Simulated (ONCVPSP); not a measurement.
**Ni: generating and testing an ONCV potential**

Task: generate the file, and judge it by its errors in other configurations, its logarithmic derivatives, its ghosts and its cutoff.

The numbers are computed with ONCVPSP 4.0.1.1 (patched build) (PBE, scalar-relativistic, spin-unpolarised reference atom).

## 1. The design

Typed settings, in words:

```json
{"element": "nickel (Ni, Z = 28)", "type": "optimised norm-conserving Vanderbilt (ONCV)", "frozen core": "[Ar]", "valence charge": "10", "reference configuration": "3d8 4s2", "partial waves": "4s: rc 2.30 bohr, ncon 4, nbas 8, qcut 3.3 1/bohr, 1 projector; p scattering state at 0.05 Ha: rc 1.85 bohr, ncon 5, nbas 8, qcut 3.6 1/bohr, 2 projectors, debl 3 Ha; 3d: rc 1.10 bohr, ncon 4, nbas 9, qcut 12.1 1/bohr, 2 projectors, debl 1.8 Ha", "local potential": "polynomial inside 0.95 bohr (lpopt 5, dvloc0 4 Ha)", "core correction": "polynomial model core, fcfact 0.35"}
```

The nodes and maxima of the atom's own shells, from an earlier all-electron run, set the scale for the radii.

All-electron outer shells of the reference configuration (PBE, scalar-relativistic, ld1.x):

```
shell  level (eV)  outermost node (bohr)  outermost maximum (bohr)
   3p      -71.39                   0.27                      0.65
   3d       -8.87                      –                      0.63
   4s       -5.64                   0.92                      2.24
   4p       -1.22                   1.00                      3.17
```

## 2. The generation run

Ni.dat reads:

```
# ATOM AND REFERENCE CONFIGURATION
# atsym  z   nc   nv     iexc    psfile
  Ni 28.00    5    2        4      upf
#
#   n    l    f
    1    0    2.00
    2    0    2.00
    2    1    6.00
    3    0    2.00
    3    1    6.00
    3    2    8.00
    4    0    2.00
#
# PSEUDOPOTENTIAL AND OPTIMIZATION
# lmax
    2
#
#   l,   rc,      ep,       ncon, nbas, qcut
    0    2.30    0.00    4    8    3.30
    1    1.85    0.05    5    8    3.60
    2    1.10    0.00    4    9   12.10
#
# LOCAL POTENTIAL
# lloc, lpopt,  rc(5),   dvloc0
    4    5    0.95    4.00
#
# VANDERBILT-KLEINMAN-BYLANDER PROJECTORs
# l, nproj, debl
    0    1    0.70
    1    2    3.00
    2    2    1.80
#
# MODEL CORE CHARGE
# icmod, fcfact, rcfact
    1    0.35    0.00
#
# LOG DERIVATIVE ANALYSIS
# epsh1, epsh2, depsh
   -2.00    5.00    0.02
#
# OUTPUT GRID
# rlmax, drl
    6.00    0.01
#
# TEST CONFIGURATIONS
# ncnf
    4
# nvcnf
#   n    l    f
    2
    3    2    8.00
    4    0    1.00
#
    2
    3    2    8.00
    4    0    0.00
#
    2
    3    2    7.00
    4    0    0.00
#
    3
    3    2    7.00
    4    0    2.00
    4    1    1.00
#
```

The run is started by

```sh
$ oncvpsp.x < Ni.dat > Ni.out
```

The output, Ni.out (without the consistency checks and plot data):

```text
ONCVPSP  (Optimized Norm-Conservinng Vanderbilt PSeudopotential)
scalar-relativistic version 4.0.1.1, modified

#   n    l    f        energy (Ha)
    1    0    2.00    -3.0179302E+02
    2    0    2.00    -3.6081658E+01
    2    1    6.00    -3.1041524E+01
    3    0    2.00    -4.0813551E+00
    3    1    6.00    -2.6234603E+00
    3    2    8.00    -3.2611809E-01
    4    0    2.00    -2.0737762E-01

Reference configufation results
  iterations    31
  all-electron total energy (Ha)   -1.52053716D+03

Begin loop to  construct optimized pseudo wave functions
and semi-local pseudopoentials for all angular momenta

Calculating optimized projector #   1

 for l=   0

    Fraction of norm inside rc  0.370893
    Optimizing pswf for qcut=   3.29 a_B^-1,  ecut=   5.43 Ha
    Residual kinetic energy error=  3.32D-04 Ha

    Energy error per electron        Cutoff
         Ha          eV             Ha
         0.01000     0.27211        2.79
         0.00100     0.02721        4.61
         0.00010     0.00272       11.86
         0.00001     0.00027       31.00

   Wellstate for l =  1  n =  4
     eigenvalue =   0.0500
     asymptotic potential =   0.5500
     half-point radius =  4.8065

   Wellstate for l =  1  n =  6
     eigenvalue =   3.0500
     asymptotic potential =   3.5500
     half-point radius =  3.6059

Calculating optimized projector #   1

 for l=   1

    Fraction of norm inside rc  0.123960
    Optimizing pswf for qcut=   3.59 a_B^-1,  ecut=   6.44 Ha
    Residual kinetic energy error=  7.52D-03 Ha

    Energy error per electron        Cutoff
         Ha          eV             Ha
         0.01000     0.27211        1.80
         0.00100     0.02721       45.51
         0.00010     0.00272       55.98
         0.00001     0.00027       62.75

Calculating optimized projector #   2

 for l=   1

    Fraction of norm inside rc  0.134336
    Optimizing pswf for qcut=   3.59 a_B^-1,  ecut=   6.44 Ha
    Residual kinetic energy error=  2.54D-01 Ha

    Energy error per electron        Cutoff
         Ha          eV             Ha
         0.01000     0.27211       61.76
         0.00100     0.02721       74.69
         0.00010     0.00272       82.42
         0.00001     0.00027      101.12

   Wellstate for l =  2  n =  4
     eigenvalue =   1.4739
     asymptotic potential =   1.9739
     half-point radius =  2.3900

Calculating optimized projector #   1

 for l=   2

    Fraction of norm inside rc  0.666695
    Optimizing pswf for qcut=  12.12 a_B^-1,  ecut=  73.41 Ha
    Residual kinetic energy error=  1.93D-04 Ha

    Energy error per electron        Cutoff
         Ha          eV             Ha
         0.01000     0.27211       57.14
         0.00100     0.02721       66.48
         0.00010     0.00272       96.51
         0.00001     0.00027      255.74

Calculating optimized projector #   2

 for l=   2

    Fraction of norm inside rc  0.124877
    Optimizing pswf for qcut=  12.12 a_B^-1,  ecut=  73.41 Ha
    Residual kinetic energy error=  1.99D-04 Ha

    Energy error per electron        Cutoff
         Ha          eV             Ha
         0.01000     0.27211       55.92
         0.00100     0.02721       66.70
         0.00010     0.00272       77.85
         0.00001     0.00027      184.41

Construct Vanderbilt / Kleinmman-Bylander projectors

B matrix Hermiticity error, ll=   1
   1   2   -1.1978E-04

  Orthonormal projector coefficients  1.1109E+02  3.3263E+00

B matrix Hermiticity error, ll=   2
   1   2    2.6776E-04

  Orthonormal projector coefficients -1.4376E+01 -4.4286E+00

Model core correction analysis
  based on d2Exc/dn_idn_j

d2excae - all-electron derivatives

   -2.646846D-02   -4.849405D-03
   -5.440377D-03   -9.831746D-03

d2excps - pseudofunction derivatives with no core correction

   -4.592499D-02   -5.526001D-03
   -6.164663D-03   -1.070631D-02

rms 2nd derivative error    9.750689E-03

Polynomial model core charge

d2excps - pseudofunction derivatives with core correction

   -3.472862D-02   -4.821197D-03
   -5.412108D-03   -9.739893D-03

rms 2nd derivative error    4.130384E-03

Pseudoatom total energy  -38.227728

Diagnostic tests using Vanderbilt-Kleinman-Bylander pseudopotentials
  1 or more projectors used as specified by nproj input data

   l    rcore       rmatch      e in        delta e   norm test  slope test

   0   2.3016541   2.3715373  -0.2073776  -0.0000007   0.9999998   1.0000147

   1   1.8557213   1.9120650   0.0500000   0.0000043   1.0000761   1.0000761
   1   1.8557213   1.9120650   3.0500000   0.0000013   1.0003742   1.0003742

   2   1.1027788   1.1362616  -0.3261181  -0.0000062   1.0001329   1.0001400
   2   1.1027788   1.1362616   1.4738819  -0.0000016   1.0003219   1.0003219

 Testing for bound ghosts
   n   l    E NL Schr. Eq   E Basis Diag.   E Cutoff

       0                       -2.678598     35.24  WARNING - GHOST(-)
   1   0       -0.207378       -0.203490     35.24

   2   1       -0.045034        0.023768     86.95

   3   2       -0.326124       -0.314466    364.30

 Testing for highly-localized positive-energy ghosts
       l    <radius>/rc     E Basis Diag.   E Cutoff

       1        0.497390        3.957541     86.95  WARNING - GHOST(+)

       1        0.754457       16.848322     86.95  WARNING - GHOST(+)

       1        0.589152       43.975543     86.95  WARNING - GHOST(+)

       1        0.588895      144.172496     86.95  WARNING - GHOST(+)

Test configuration 0

   n   l     f        eae           eps        diff
   1   0  2.0000 -301.79302479
   2   0  2.0000  -36.08165790
   2   1  6.0000  -31.04152425
   3   0  2.0000   -4.08135507
   3   1  6.0000   -2.62346029
   3   2  8.0000   -0.32611809   -0.32612428   -6.18D-06
   4   0  2.0000   -0.20737762   -0.20737829   -6.66D-07

    Total energies and differences
      AE_ref= -1.52053716D+03  AE_tst= -1.52053716D+03  dif=  0.00D+00
      PS_ref= -3.82277284D+01  PS_tst= -3.82277284D+01  dif=  7.11D-14
      PSP excitation error= -7.11D-14

Test configuration 1

   n   l     f        eae           eps        diff
   1   0  2.0000 -302.12970706
   2   0  2.0000  -36.41105929
   2   1  6.0000  -31.37153017
   3   0  2.0000   -4.41610021
   3   1  6.0000   -2.95872329
   3   2  8.0000   -0.65871516   -0.65713453    1.58D-03
   4   0  1.0000   -0.48450941   -0.48516679   -6.57D-04

    Total energies and differences
      AE_ref= -1.52053716D+03  AE_tst= -1.52019455D+03  dif=  3.43D-01
      PS_ref= -3.82277284D+01  PS_tst= -3.78848290D+01  dif=  3.43D-01
      PSP excitation error= -2.88D-04

Test configuration 2

   n   l     f        eae           eps        diff
   1   0  2.0000 -302.52322818
   2   0  2.0000  -36.79354193
   2   1  6.0000  -31.75492161
   3   0  2.0000   -4.80484065
   3   1  6.0000   -3.34774717
   3   2  8.0000   -1.04241554   -1.03945798    2.96D-03

    Total energies and differences
      AE_ref= -1.52053716D+03  AE_tst= -1.51955692D+03  dif=  9.80D-01
      PS_ref= -3.82277284D+01  PS_tst= -3.72456412D+01  dif=  9.82D-01
      PSP excitation error= -1.85D-03

Test configuration 3

   n   l     f        eae           eps        diff
   1   0  2.0000 -303.27509033
   2   0  2.0000  -37.56643301
   2   1  6.0000  -32.52586860
   3   0  2.0000   -5.53382286
   3   1  6.0000   -4.06840434
   3   2  7.0000   -1.72953876   -1.74089686   -1.14D-02

    Total energies and differences
      AE_ref= -1.52053716D+03  AE_tst= -1.51818005D+03  dif=  2.36D+00
      PS_ref= -3.82277284D+01  PS_tst= -3.58657003D+01  dif=  2.36D+00
      PSP excitation error= -4.91D-03

Test configuration 4

   n   l     f        eae           eps        diff
   1   0  2.0000 -302.10576411
   2   0  2.0000  -36.42177835
   2   1  6.0000  -31.37902253
   3   0  2.0000   -4.38657161
   3   1  6.0000   -2.92183820
   3   2  7.0000   -0.59568835   -0.61083233   -1.51D-02
   4   0  2.0000   -0.29677667   -0.29584326    9.33D-04
   4   1  1.0000   -0.09620227   -0.09548385    7.18D-04

    Total energies and differences
      AE_ref= -1.52053716D+03  AE_tst= -1.52014964D+03  dif=  3.88D-01
      PS_ref= -3.82277284D+01  PS_tst= -3.78335253D+01  dif=  3.94D-01
      PSP excitation error= -6.68D-03
```

Run time: 3 s. Hardware: 1 thread of AMD EPYC 9R45, shared host.

All-electron and pseudo partial waves u(r) = r·R(r), from the program's wave files:

| r (bohr) | 4s AE | 4s PS |
| --- | --- | --- |
| 0.115 | 0.1192 | 0.0128 |
| 0.230 | 0.1102 | 0.0270 |
| 0.345 | -0.0966 | 0.0442 |
| 0.460 | -0.2417 | 0.0662 |
| 0.575 | -0.2731 | 0.0943 |
| 0.690 | -0.2189 | 0.1293 |
| 0.805 | -0.1174 | 0.1709 |
| 0.920 | 0.0022 | 0.2179 |
| 1.035 | 0.1223 | 0.2685 |
| 1.150 | 0.2333 | 0.3212 |
| 1.265 | 0.3307 | 0.3748 |
| 1.380 | 0.4129 | 0.4280 |
| 1.495 | 0.4804 | 0.4793 |
| 1.610 | 0.5340 | 0.5268 |
| 1.725 | 0.5752 | 0.5681 |
| 1.840 | 0.6054 | 0.6009 |
| 1.955 | 0.6261 | 0.6242 |
| 2.070 | 0.6387 | 0.6382 |
| 2.185 | 0.6443 | 0.6442 |
| 2.300 | 0.6440 | 0.6440 |
| 2.415 | 0.6389 | 0.6389 |
| 2.530 | 0.6296 | 0.6296 |
| 2.645 | 0.6171 | 0.6171 |
| 2.760 | 0.6019 | 0.6019 |
| 2.875 | 0.5846 | 0.5846 |
| 2.990 | 0.5657 | 0.5657 |

Densities times 4π (e/bohr³); a dash where the program caps the true core:

```
r (bohr)  pseudo valence  true core  model core
   0.115          0.5632          –       14.09
   0.345           18.22      109.6       13.58
   0.575           27.02      37.33       11.45
   0.805           12.33      15.83       7.774
   1.035           4.956       5.02       3.952
   1.265           2.385      1.451       1.425
   1.495           1.261     0.4102      0.4102
   1.725          0.7426     0.1162      0.1162
   1.955          0.4756    0.03331     0.03331
   2.185          0.3188   0.009689    0.009689
   2.415          0.2193   0.002857    0.002857
   2.645          0.1533  0.0008539   0.0008539
   2.875           0.108  0.0002579   0.0002579
```

## 3. Transferability, from the output's test configurations

Energies count from the reference configuration 3d8 4s2; the error is all-electron less pseudo.

| valence configuration | charge | ΔE all-electron (eV) | error AE − PS (meV) |
| --- | --- | --- | --- |
| 3d8 4s1 | +1 | 9.323 | -7.8 |
| 3d8 4s0 | +2 | 26.674 | -50 |
| 3d7 4s0 | +3 | 64.140 | -134 |
| 3d7 4s2 4p1 | 0 | 10.545 | -182 |

## 4. Does it scatter like the atom?

Taken from the files of the generation run. The phase is arctan(r·R′/R) of the radial function R, unwrapped, with energies in Ha. A pole is an energy at which the radial function vanishes at the test radius. The pseudo phase is shifted by a multiple of π to meet the all-electron one at the reference energy. Levels narrower than the energy grid can be missing from the poles. The last column is the largest difference on the grid between −0.5 and +0.5 Ha.

| channel | radius (bohr) | reference (Ha) | poles AE | poles PS | window around the reference with phases within 0.05 rad (Ha) | largest difference near zero (rad) |
| --- | --- | --- | --- | --- | --- | --- |
| s | 2.33 | -0.21 | 1.01 | 0.96, 4.47 | below 1.7 | 0.003 |
| p | 1.88 | 0.05 | 3.29 | 3.28, 4.26 | -1.9 to 3.7 | 0.006 |
| d | 1.12 | -0.33 | 1.27 | 1.27 | the whole range | 0.000 |

Phases (rad) along the scan:

| E (Ha) | p AE | p PS | s AE | s PS |
| --- | --- | --- | --- | --- |
| -1.98 | 1.271 | 1.216 | 1.240 | 1.239 |
| -1.62 | 1.204 | 1.168 | 1.172 | 1.171 |
| -1.26 | 1.126 | 1.101 | 1.052 | 1.050 |
| -0.90 | 1.016 | 1.000 | 0.790 | 0.787 |
| -0.54 | 0.839 | 0.830 | 0.066 | 0.063 |
| -0.18 | 0.519 | 0.517 | -0.895 | -0.895 |
| 0.18 | -0.035 | -0.036 | -1.284 | -1.286 |
| 0.54 | -0.635 | -0.644 | -1.450 | -1.454 |
| 0.90 | -1.006 | -1.018 | -1.546 | -1.556 |
| 1.26 | -1.208 | -1.218 | -1.620 | -1.640 |
| 1.62 | -1.328 | -1.337 | -1.691 | -1.735 |
| 1.98 | -1.408 | -1.414 | -1.778 | -1.898 |
| 2.34 | -1.465 | -1.469 | -1.922 | -2.423 |
| 2.70 | -1.511 | -1.512 | -2.266 | -3.941 |
| 3.06 | -1.549 | -1.549 | -3.324 | -4.408 |
| 3.42 | -1.583 | -1.587 | -4.148 | -4.552 |
| 3.78 | -1.615 | -1.687 | -4.402 | -4.625 |
| 4.14 | -1.648 | -4.686 | -4.513 | -4.675 |
| 4.50 | -1.685 | -4.740 | -4.577 | -4.715 |
| 4.86 | -1.729 | -4.767 | -4.619 | -4.753 |

## 5. Plane-wave cutoff and ghosts

From the same output: the cutoffs (Ha) at which the residual kinetic energy of the hardest occupied pseudo-wave falls to 1 and 0.1 mHa per electron are 66 Ha and 97 Ha.

The program's own ghost test: GHOST(-) flagged for s at -72.9 eV; GHOST(+) flagged for p at 107.7 eV, p at 458.5 eV, p at 1196.6 eV, p at 3923.1 eV.

Cutoff (Ha) at which the first wave of each channel reaches a given error (Ha per electron):

```csv
error,s,p,d
1.0e-02,2.8,1.8,57.1
3.2e-03,3.7,23.3,62.0
1.0e-03,4.6,45.5,66.5
3.2e-04,5.7,51.6,71.0
1.0e-04,11.9,56.0,96.5
3.2e-05,26.8,59.4,223.7
1.0e-05,31.0,62.8,255.7
```

## 6. Outcome

| quantity | value |
| --- | --- |
| cutoffs for 1 and 0.1 mHa per electron, occupied waves | 66 Ha and 97 Ha |
| bound ghosts | s at -72.89 eV |
| GHOST(+) flags | p at 108 eV, p at 458 eV, p at 1197 eV (1 near or above the test basis's cutoff) |
| largest test error (AE − PS) | -182 meV, for 3d7 4s2 4p1 |
| largest phase difference near zero energy, channels read | 0.006 rad |
| rms error of d²Exc/dn², without and with the model core | 9.75 and 4.13 mHa |

In words: A bound ghost (s) makes it unfit for use: electrons can fall into a state that the atom doesn't have. The worst unpolarised test, 3d7 4s2 4p1, is off by 182 meV on 10.5 eV; by total energies transferability rates as poor. It counts as very hard, with 66 Ha needed at the looser tolerance. At the looser tolerance the 3d wave is the slowest; 4s needs 5 Ha. Near zero energy the phases of the channels with partial waves agree within 0.006 rad. The program also flags highly localised states, GHOST(+) (p). These are tests on the free atom; a crystal test is still owed.
